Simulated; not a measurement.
# Y2Cl3: one candidate structure, part 3 of 3

Aim: relax Y2Cl3 from this start, A-type sesquioxide type (P-3m1, No. 164), and see where it ends.

DFT PBE, scalar-relativistic, plane waves, PAW. The steps go on from the part before.

**5. Variant: hubbard.sites [{species: Y, l: d, u_eff: 1.0}], hubbard.double_counting fll, occupations.method fermi_dirac, occupations.width 0.025**

input.yaml

```yaml
crystal:
  lattice:
    - [3.9814774746, 0.0, 0.0]
    - [-1.9907387373, 3.4480606376, 0.0]
    - [0.0, 0.0, 9.6615518686]
  atoms:
    - { symbol: "Y", position: [0.3333333333, 0.6666666667, 0.1458903177] }
    - { symbol: "Y", position: [0.6666666667, 0.3333333333, 0.8541096823] }
    - { symbol: Cl, position: [0.0, 0.0, 0.0] }
    - { symbol: Cl, position: [0.3333333333, 0.6666666667, 0.6902657457] }
    - { symbol: Cl, position: [0.6666666667, 0.3333333333, 0.3097342543] }
basis:
  ecutwfc: 420
kpoints:
  mp_grid: { grid: [12, 12, 4] }
hamiltonian:
  xc: pbe
  hubbard: { sites: [{ species: "Y", l: d, u_eff: 1.0 }], double_counting: fll }
scf:
  occupations: { method: fermi_dirac, width: 0.025 }
output:
  forces: true
  eigenvalues: true
  stress: true
relax:
  adjacent_minimum: "off"
  f_tol: 0.01
  max_steps: 80
  cell: { stress_tol: 0.05 }
```

Started as:

```console
$ dft run input.yaml --threads 1 --pin off --max-ram 2560MiB --backend cpu --events-out ev --progress --plain --runs-dir out
```

What it wrote:

```text
Warning: RAYON_NUM_THREADS=1 ignored (pool sized by the plan → 1); use --threads N
Y: projections on atomic orbitals take those of the free atom [Ar 3d10] 4s2 4p6 4d1 5s2, of charge +0.00 (hamiltonian.pseudopotentials.projection_atoms); the dataset's partial waves leave at most 3.7e-6 of an orbital's norm unspanned inside its sphere
Cl: projections on atomic orbitals take those of the free atom [Ne] 3s2 3p5, of charge +0.00 (hamiltonian.pseudopotentials.projection_atoms); the dataset's partial waves leave at most 2.1e-7 of an orbital's norm unspanned inside its sphere
Engine: dft, aarch64-unknown-linux-gnu
Pseudopotentials: kind: paw
Pseudopotential: Y, paw, valence charge 11, recommended cutoff 420 eV (normal), Y.paw
Pseudopotential: Cl, paw, valence charge 7, recommended cutoff 420 eV (normal), Cl.paw
Functional definition: PBE
  parameter kappa = 0.804
  parameter beta = 0.06672455060314922
  exchange = pbe_x(kappa = kappa, mu = beta*pi^2/3)
  correlation = pbe_c(beta = beta)
Crystal: 5 atoms, lattice volume = 132.637 Å³
Basis set: ecut = 420 eV, 2613 PW (Γ), exchange–correlation on 54×54×144 points (8 copies of the dense FFT grid, shifted against one another)
Bands: 27, of which v1, the nominal top of the filled ones, is band 22 counted from 1 (21 counted from 0)
Symmetry: 12 space group operations
Space group: P-3m1 (ITA 164), of the structure as read, at distance tolerance 5.1e-5 Å
k-points: 69 of 576
Non-local potential: Y, projectors of the file, l = 0: 3, l = 1: 2, l = 2: 2, l = 3: 1
Non-local potential: Cl, projectors of the file, l = 0: 2, l = 1: 2, l = 2: 2
PAW form: soft (Blöchl's): semilocal exchange-correlation on the pseudo side does not see the compensation charge
PAW one-centre angular grid: Y, 590 points (default); XC on 64 Gauss nodes
PAW one-centre angular grid: Cl, 110 points (default); XC on 64 Gauss nodes
Initial density: superposition of atomic densities (chi_scale 0.1, normalization cell, long waves of neutral atoms under a Hubbard term (reshape's long-wave potential 1.03 eV rms, cloud 2.92 Å wide))
Initial wavefunctions: pseudopotential atomic-orbital guess
Functional: x = pbe(κ = 0.804, μ = 0.2195149727645171), c = pbe(β = 0.06672455060314922)
SCF iter   1: F=—  HF=-10946.270366 eV  |F-HF|=—  |Δ(HF+E_count)|=         —  Δρ=6.26e-2  dr2=1.86e1  ethr=3.10e-3  ⟨swp⟩=7.6  Hψ=8437  notcnv=0
preconditioner: auto → LDOS  [metal: Δε(μ)=0.009 eV  Ē_g=7.310 eV  σ=0.025 eV  W_gap=0.09  n_scr=36 (ndim 8)  ℏωp=16.1 eV  f_vac=0.128  D(μ)=1.89/eV (n_scr^D=4)  β→1.0]
SCF iter   2: F=—  HF=-10943.343584 eV  |F-HF|=—  |Δ(HF+E_count)|=    2.93e0  Δρ=3.60e-2  dr2=4.21e0  ethr=3.10e-3  ⟨swp⟩=5.1  Hψ=5511  notcnv=0  defer=51
SCF iter   3: F=—  HF=-10942.314508 eV  |F-HF|=—  |Δ(HF+E_count)|=    1.03e0  Δρ=1.10e-2  dr2=1.73e-1  ethr=3.10e-3  ⟨swp⟩=4.0  Hψ=4054  notcnv=0  defer=48
SCF iter   4: F=—  HF=-10942.302428 eV  |F-HF|=—  |Δ(HF+E_count)|=   1.21e-2  Δρ=5.05e-3  dr2=5.36e-2  ethr=4.02e-4  ⟨swp⟩=2.4  Hψ=3661  notcnv=0  defer=49
SCF iter   5: F=—  HF=-10942.290879 eV  |F-HF|=—  |Δ(HF+E_count)|=   1.15e-2  Δρ=1.62e-3  dr2=1.02e-2  ethr=1.25e-4  ⟨swp⟩=2.3  Hψ=2940  notcnv=0  defer=48
SCF iter   6: F=—  HF=-10942.289957 eV  |F-HF|=—  |Δ(HF+E_count)|=   9.21e-4  Δρ=6.57e-4  dr2=9.77e-4  ethr=2.38e-5  ⟨swp⟩=2.4  Hψ=2756  notcnv=0  defer=48
SCF iter   7: F=—  HF=-10942.289930 eV  |F-HF|=—  |Δ(HF+E_count)|=   2.72e-5  Δρ=2.49e-4  dr2=1.03e-4  ethr=2.27e-6  ⟨swp⟩=2.2  Hψ=2953  notcnv=0  defer=48
SCF iter   8: F=—  HF=-10942.289915 eV  |F-HF|=—  |Δ(HF+E_count)|=   1.48e-5  Δρ=5.15e-5  dr2=5.40e-6  ethr=2.39e-7  ⟨swp⟩=2.0  Hψ=3017  notcnv=0  defer=48
SCF iter   9: F=—  HF=-10942.289914 eV  |F-HF|=—  |Δ(HF+E_count)|=   8.41e-7  Δρ=1.54e-5  dr2=2.42e-7  ethr=1.26e-8  ⟨swp⟩=2.6  Hψ=3317  notcnv=0  defer=48
SCF iter  10: F=-10942.289915 eV  HF=-10942.289915 eV  |F-HF|=2.44e-9  |Δ(HF+E_count)|=   1.46e-7  Δρ=3.69e-6  dr2=1.51e-8  ethr=2.33e-10  ⟨swp⟩=12.0  Hψ=9578  notcnv=0
SCF 1 converged in 10 iterations: F = -10942.289915 eV  dr2 = 1.51e-8
relax step   1: F+E_penalty+E_count = -10942.28991451 eV  Δ(F+E_penalty+E_count) = +0.000e0 eV  max|allowed force component| = 9.713e-2 eV/Å  Δτ_max = 0.0000 Å  P = +0.829 GPa  Ω = 132.637 Å³  (10 SCF iters, dr2 threshold 1.00e-7 eV, accepted)
Crystal: 5 atoms, lattice volume = 133.428 Å³
Basis set: ecut = 420 eV, 2625 PW (Γ), exchange–correlation on 54×54×144 points (8 copies of the dense FFT grid, shifted against one another)
Initial density: handed on by an earlier stage of this run
Initial wavefunctions: those handed on with the density
iter 1 solved again at ethr=1.65e-4 eV; its pass at ethr=3.10e-3 eV (dr2=7.09e-2 eV) is discarded
SCF iter   1: F=—  HF=-10942.298980 eV  |F-HF|=—  |Δ(HF+E_count)|=         —  Δρ=4.61e-3  dr2=7.00e-2  ethr=1.65e-4  ⟨swp⟩=1.2  Hψ=9744  notcnv=0
preconditioner: auto → LDOS  [metal: Δε(μ)=0.012 eV  Ē_g=7.357 eV  σ=0.025 eV  W_gap=0.12  n_scr=36 (ndim 8)  ℏωp=14.7 eV  f_vac=0.126  D(μ)=2.24/eV (n_scr^D=4)  β→1.0]
SCF iter   2: F=—  HF=-10942.284465 eV  |F-HF|=—  |Δ(HF+E_count)|=   1.45e-2  Δρ=1.93e-3  dr2=1.31e-2  ethr=1.63e-4  ⟨swp⟩=2.8  Hψ=2842  notcnv=0
SCF iter   3: F=—  HF=-10942.282808 eV  |F-HF|=—  |Δ(HF+E_count)|=   1.66e-3  Δρ=1.25e-3  dr2=3.92e-3  ethr=3.06e-5  ⟨swp⟩=2.2  Hψ=3339  notcnv=0  defer=32
SCF iter   4: F=—  HF=-10942.281571 eV  |F-HF|=—  |Δ(HF+E_count)|=   1.24e-3  Δρ=2.62e-4  dr2=1.17e-4  ethr=9.11e-6  ⟨swp⟩=2.0  Hψ=2678  notcnv=0  defer=32
SCF iter   5: F=—  HF=-10942.281579 eV  |F-HF|=—  |Δ(HF+E_count)|=   8.50e-6  Δρ=7.98e-5  dr2=1.01e-5  ethr=2.72e-7  ⟨swp⟩=2.1  Hψ=2929  notcnv=0  defer=32
SCF iter   6: F=—  HF=-10942.281578 eV  |F-HF|=—  |Δ(HF+E_count)|=   6.95e-7  Δρ=2.22e-5  dr2=5.24e-7  ethr=2.36e-8  ⟨swp⟩=2.0  Hψ=2681  notcnv=0  defer=32
SCF iter   7: F=-10942.281579 eV  HF=-10942.281579 eV  |F-HF|=1.63e-8  |Δ(HF+E_count)|=   2.47e-7  Δρ=5.26e-6  dr2=2.69e-8  ethr=1.16e-9  ⟨swp⟩=7.9  Hψ=7789  notcnv=0
SCF 2 converged in 7 iterations: F = -10942.281579 eV  dr2 = 2.69e-8
relax step   2: F+E_penalty+E_count = -10942.28157868 eV  Δ(F+E_penalty+E_count) = +8.336e-3 eV  max|allowed force component| = 2.047e-1 eV/Å  Δτ_max = 0.0751 Å  P = -0.723 GPa  Ω = 133.428 Å³  energy of the carried Pulay correction = -1.269e-5 eV  (7 SCF iters, dr2 threshold 5.00e-7 eV, rejected (line search))
Crystal: 5 atoms, lattice volume = 133.766 Å³
iter 1 solved again at ethr=7.84e-5 eV; its pass at ethr=3.10e-3 eV (dr2=3.37e-2 eV) is discarded
SCF iter   1: F=—  HF=-10942.304696 eV  |F-HF|=—  |Δ(HF+E_count)|=         —  Δρ=3.47e-3  dr2=3.34e-2  ethr=7.84e-5  ⟨swp⟩=2.0  Hψ=9378  notcnv=0
preconditioner: auto → LDOS  [metal: Δε(μ)=0.027 eV  Ē_g=7.359 eV  σ=0.025 eV  W_gap=0.26  n_scr=36 (ndim 8)  ℏωp=14.7 eV  f_vac=0.141  D(μ)=2.76/eV (n_scr^D=22)  β→1.0]
SCF iter   2: F=—  HF=-10942.298325 eV  |F-HF|=—  |Δ(HF+E_count)|=   6.37e-3  Δρ=1.71e-3  dr2=1.22e-2  ethr=7.76e-5  ⟨swp⟩=2.1  Hψ=2764  notcnv=0
SCF iter   3: F=—  HF=-10942.296412 eV  |F-HF|=—  |Δ(HF+E_count)|=   1.91e-3  Δρ=9.68e-4  dr2=3.01e-3  ethr=2.83e-5  ⟨swp⟩=2.0  Hψ=2858  notcnv=0
SCF iter   4: F=—  HF=-10942.295563 eV  |F-HF|=—  |Δ(HF+E_count)|=   8.50e-4  Δρ=2.70e-4  dr2=1.19e-4  ethr=7.00e-6  ⟨swp⟩=2.8  Hψ=3162  notcnv=0
SCF iter   5: F=—  HF=-10942.295558 eV  |F-HF|=—  |Δ(HF+E_count)|=   5.01e-6  Δρ=8.43e-5  dr2=8.23e-6  ethr=2.78e-7  ⟨swp⟩=2.8  Hψ=3264  notcnv=0
SCF iter   6: F=—  HF=-10942.295564 eV  |F-HF|=—  |Δ(HF+E_count)|=   6.36e-6  Δρ=3.28e-5  dr2=1.22e-6  ethr=1.91e-8  ⟨swp⟩=2.0  Hψ=2728  notcnv=0
SCF iter   7: F=—  HF=-10942.295566 eV  |F-HF|=—  |Δ(HF+E_count)|=   2.11e-6  Δρ=7.62e-6  dr2=6.69e-8  ethr=2.85e-9  ⟨swp⟩=2.1  Hψ=2788  notcnv=0
SCF iter   8: F=—  HF=-10942.295566 eV  |F-HF|=—  |Δ(HF+E_count)|=   3.66e-8  Δρ=2.26e-6  dr2=4.51e-9  ethr=1.56e-10  ⟨swp⟩=2.8  Hψ=3276  notcnv=0
SCF iter   9: F=—  HF=-10942.295566 eV  |F-HF|=—  |Δ(HF+E_count)|=   2.92e-9  Δρ=5.82e-7  dr2=3.02e-10  ethr=1.05e-11  ⟨swp⟩=2.8  Hψ=3312  notcnv=0
SCF iter  10: F=-10942.295566 eV  HF=-10942.295566 eV  |F-HF|=5.46e-12  |Δ(HF+E_count)|=  1.64e-10  Δρ=1.41e-7  dr2=1.42e-11  ethr=1.00e-12  ⟨swp⟩=5.3  Hψ=6752  notcnv=0
SCF 3 converged in 10 iterations: F = -10942.295566 eV  dr2 = 1.42e-11
relax step   3: F+E_penalty+E_count = -10942.29556621 eV  Δ(F+E_penalty+E_count) = -5.652e-3 eV  max|allowed force component| = 1.834e-2 eV/Å  Δτ_max = 0.0177 Å  P = +0.118 GPa  Ω = 133.766 Å³  energy of the carried Pulay correction = -1.809e-5 eV  (10 SCF iters, accepted)
[... 10 lines left out ...]
relax step   4: F+E_penalty+E_count = -10942.29588261 eV  Δ(F+E_penalty+E_count) = -3.164e-4 eV  max|allowed force component| = 9.026e-3 eV/Å  Δτ_max = 0.0077 Å  P = +0.039 GPa  Ω = 134.352 Å³  energy of the carried Pulay correction = -2.741e-5 eV  (6 SCF iters, dr2 threshold 4.96e-8 eV, accepted)
[... 14 lines left out ...]
relax step   5: F+E_penalty+E_count = -10942.29606101 eV  Δ(F+E_penalty+E_count) = -1.784e-4 eV  max|allowed force component| = 3.034e-3 eV/Å  Δτ_max = 0.0148 Å  P = -0.012 GPa  Ω = 135.184 Å³  energy of the carried Pulay correction = -4.060e-5 eV  (9 SCF iters, accepted)
[... 13 lines left out ...]
relax step   6: F+E_penalty+E_count = -10942.29610719 eV  Δ(F+E_penalty+E_count) = -4.618e-5 eV  max|allowed force component| = 2.658e-3 eV/Å  Δτ_max = 0.0072 Å  P = -0.016 GPa  Ω = 135.522 Å³  energy of the carried Pulay correction = -4.593e-5 eV  (9 SCF iters, accepted)
[... 14 lines left out ...]
relax step   7: F+E_penalty+E_count = -10942.29617832 eV  Δ(F+E_penalty+E_count) = -7.113e-5 eV  max|allowed force component| = 8.623e-4 eV/Å  Δτ_max = 0.0157 Å  P = -0.009 GPa  Ω = 136.200 Å³  energy of the carried Pulay correction = -5.657e-5 eV  (9 SCF iters, accepted)
Initial wavefunctions: pseudopotential atomic-orbital guess (no wavefunctions were taken with the density)
iter 1 solved again at ethr=7.33e-8 eV; its pass at ethr=3.10e-3 eV (dr2=3.15e-5 eV) is discarded
SCF iter   1: F=—  HF=-10942.296224 eV  |F-HF|=—  |Δ(HF+E_count)|=         —  Δρ=1.86e-5  dr2=2.35e-8  ethr=7.33e-8  ⟨swp⟩=4.1  Hψ=14678  notcnv=0
preconditioner: auto → LDOS  [metal: Δε(μ)=0.014 eV  Ē_g=7.365 eV  σ=0.025 eV  W_gap=0.14  n_scr=36 (ndim 8)  ℏωp=14.6 eV  f_vac=0.153  D(μ)=3.12/eV (n_scr^D=24)  β→1.0]
SCF iter   2: F=—  HF=-10942.296240 eV  |F-HF|=—  |Δ(HF+E_count)|=   1.61e-5  Δρ=1.15e-6  dr2=2.58e-9  ethr=5.47e-11  ⟨swp⟩=3.2  Hψ=3918  notcnv=0
SCF iter   3: F=—  HF=-10942.296240 eV  |F-HF|=—  |Δ(HF+E_count)|=  5.82e-10  Δρ=4.82e-7  dr2=6.17e-10  ethr=6.01e-12  ⟨swp⟩=2.1  Hψ=2629  notcnv=0
SCF iter   4: F=—  HF=-10942.296240 eV  |F-HF|=—  |Δ(HF+E_count)|=  3.27e-10  Δρ=1.42e-7  dr2=5.86e-11  ethr=1.44e-12  ⟨swp⟩=2.0  Hψ=2324  notcnv=0
SCF iter   5: F=-10942.296240 eV  HF=-10942.296240 eV  |F-HF|=1.82e-11  |Δ(HF+E_count)|=  1.60e-10  Δρ=4.90e-8  dr2=6.08e-12  ethr=1.00e-12  ⟨swp⟩=5.1  Hψ=6613  notcnv=0
SCF 8 converged in 5 iterations: F = -10942.296240 eV  dr2 = 6.08e-12
relax step   8: F+E_penalty+E_count = -10942.29624009 eV  Δ(F+E_penalty+E_count) = -6.177e-5 eV  max|allowed force component| = 8.562e-4 eV/Å  Δτ_max = 0.0000 Å  P = -0.009 GPa  Ω = 136.200 Å³  stress off target by 2.07e-2 GPa  SCF on the basis re-selected at this cell (its energy is not comparable with the rows above)  (5 SCF iters)
basis re-selected at this cell: Δ(F+E_penalty+E_count) = -6.177e-5 eV, ΔP = +0.000 GPa vs the last step (what re-selecting the basis moved, of the pressure what is left beyond the Pulay correction that the steps carried, after the strain that the cell walked since its last selection, with what the two solves' SCF thresholds leave and, on support functions, any second-order correction that the steps lacked; it is no measure of the basis error at this ecutwfc). This SCF's stress stands 2.07e-2 GPa from its target on what of the cell is left free (relax.cell.stress_tol is 5.00e-2 GPa) and its largest allowed force component is 8.56e-4 eV/Å (relax.f_tol is 1.00e-2 eV/Å): within both
SCF converged after 5 iterations
Free energy (F): -10942.296240 eV
Harris-Foulkes:  -10942.296240 eV  (|F-HF|=1.82e-11)
Internal energy: -10942.290322 eV  (E = F + TS)
E sigma→0 (E₀):  -10942.293281 eV
Entropy (-TS):   -0.005918 eV (-1.184 meV/atom)
Fermi energy:    8.405057 eV
--- Per-component energies (eV) ---
  E_band       = -336.883617
  E_kinetic    = 1101.623977
  E_local      = -3184.372123  (includes V_loc(G=0)·N_el)
  E_nonlocal   = 185.176879
  E_hartree    = 1212.756797
  E_xc         = -671.203743
  E_vxc        = -768.738885  (∫ρ·V_xc dr)
  E_hubbard    = 1.723819  (on-site DFT+U / exact-exchange correction)
  E_vhub       = 1.172542  (the Hubbard potential's part of the band-sum identity)
  E_paw        = -7628.858616  (= ΣΔE_a)
  E_vpaw       = -97.259907  (= ΣTr[D̂ρ^β])
  E_aug_tail   = 0.000275  (compensation charges beyond the density's cutoff)
  E_ewald      = -1959.137586
  E_smearing   = -0.005918  (= −TS)
  E_closure    = 0.000000  (closes the sum)
  Σ components = -10942.296240   (vs F -10942.296240, Δ=0.00e0)
--- Forces (eV/Å), atoms counted from 1 ---
  atom   1  Y      0.00000000    -0.00000000     0.00085623
  atom   2  Y      0.00000000     0.00000000    -0.00085623
  atom   3  Cl    -0.00000000    -0.00000000     0.00000000
  atom   4  Cl     0.00000000     0.00000000    -0.00081420
  atom   5  Cl     0.00000000    -0.00000000     0.00081420
  max |Σ_I F_I| component: 2.17e-19 eV/Å
--- Stress (GPa, compression-positive) ---
       -0.020685       0.000000       0.000000
        0.000000      -0.020685      -0.000000
        0.000000      -0.000000       0.014807
  P = ⅓ Tr σ = -0.0089 GPa (-0.089 kbar)
--- Band table (eV; the first three rows and the last of 69) ---
  k-point 0: bands = ["-35.7224", "-35.6900", "-16.0332", "-15.7399", "-15.7399", "-15.7047", "-15.7047", "-15.6602", "-11.0315", "-9.1382", "-9.1162", "-0.2140", "0.4526", "0.4526", "2.0763", "2.8133", "2.8133", "2.8938", "3.0077", "3.0077", "7.9198", "7.9843", "7.9843", "8.8312", "9.2766", "9.7383", "9.7383"]
  k-point 1: bands = ["-35.7224", "-35.6902", "-16.0332", "-15.7399", "-15.7399", "-15.7047", "-15.7047", "-15.6603", "-11.0312", "-9.1583", "-9.0967", "-0.2237", "0.4524", "0.4524", "2.1841", "2.7743", "2.8217", "2.8217", "2.9988", "2.9988", "7.9734", "7.9862", "7.9862", "8.9564", "9.2972", "9.7407", "9.7407"]
  k-point 2: bands = ["-35.7223", "-35.6904", "-16.0331", "-15.7399", "-15.7399", "-15.7047", "-15.7047", "-15.6603", "-11.0309", "-9.1699", "-9.0857", "-0.2333", "0.4523", "0.4523", "2.3806", "2.5663", "2.8311", "2.8311", "2.9890", "2.9890", "7.9881", "7.9881", "8.0216", "9.1676", "9.3134", "9.7436", "9.7436"]
  k-point 68: bands = ["-35.6914", "-35.6914", "-16.0746", "-15.9270", "-15.9270", "-15.8143", "-15.6836", "-15.6836", "-10.7661", "-8.9649", "-8.9649", "0.0708", "0.0708", "0.4425", "2.0535", "2.0641", "2.3107", "2.3107", "2.6019", "2.6019", "8.3286", "8.3286", "8.7068", "10.3862", "10.4491", "10.4491", "10.9434"]
Occupation matrices written to <dir>
--- Relaxed structure (7 steps of the walk, 6 accepted, 1 SCFs on fresh bases) ---
  F+E_penalty+E_count = -10942.29624009 eV   max|allowed force component| = 8.562e-4 eV/Å   (the final SCF, on the basis selected at the relaxed cell)
  cell:  # Å, volume = 136.1996 Å³
    - [4.000516774528488, 0.0, 0.0]
    - [-2.000258387264244, 3.4645491550074543, 7.378833279953621e-32]
    - [0.0, 2.0675674808797613e-31, 9.826818706292833]
  atoms:
    - { symbol: Y, position: [0.33333333333333326, 0.6666666666666665, 0.14474663416170283] }
    - { symbol: Y, position: [0.6666666666666665, 0.33333333333333326, 0.8552533658382973] }
    - { symbol: Cl, position: [-6.8625171569235885e-34, -4.5464012742581366e-34, 5.3864746561512046e-20] }
    - { symbol: Cl, position: [0.33333333333333326, 0.6666666666666665, 0.6931339210692554] }
    - { symbol: Cl, position: [0.6666666666666665, 0.33333333333333326, 0.3068660789307446] }
```

Run time: 2.5 min. Hardware: 1 thread of Arm Neoverse V2, shared host; peak memory 0.66 GiB.

| run | ending | energy change | pressure (GPa) | gap (eV) | force (eV/Å) | cycles | time |
| --- | --- | --- | --- | --- | --- | --- | --- |
| step 4 | converged | 0 | 0.0 | 0.00 | 0.00 | - | 2 min |
| variant | converged | +349.1 meV/atom (σ→0) (U changed: no physical gain or loss) | 0.0 | 0.00 | 0.00 | 65 | 2.5 min |

Changing the Hubbard U and smearing moves the energy by +349.1 meV/atom (σ→0 values), and the final volume goes from 133.54 to 136.20 Å³. The U term adds an energy of its own, so the shift says nothing about which run is better.

**6. Results**

The summary covers parts 1 to 3.

Formation energies count from the elements, computed with the same settings in runs not shown here.

Rows marked E are candidates relaxed earlier by the same steps.

```
candidate                                     start  space group at the end  atoms  volume (Å³/atom)  energy above the lowest (meV/atom)  gap on the mesh (eV)  formation energy (eV/atom)
        A  A-type sesquioxide type (P-3m1, No. 164)                   P-3m1      5             26.71                                 0.0                  0.00                      -1.673
       E1          tetradymite type (R-3m, No. 166)                    R-3m      5             26.83                                 0.2                  0.00                      -1.673
```

What this shows: A and E1 end within 0.2 meV/atom of each other, too close to rank at this accuracy. The ranking holds among these candidates alone. With -1.67 eV/atom the lowest lies under the elements, which doesn't yet make it stable against other compounds of them. Spin polarisation is off in the runs that give these values; a magnetic solution could lie lower. Layers here are held mostly by dispersion, which this level lacks, so their spacing and the stiffness across them are unreliable there.
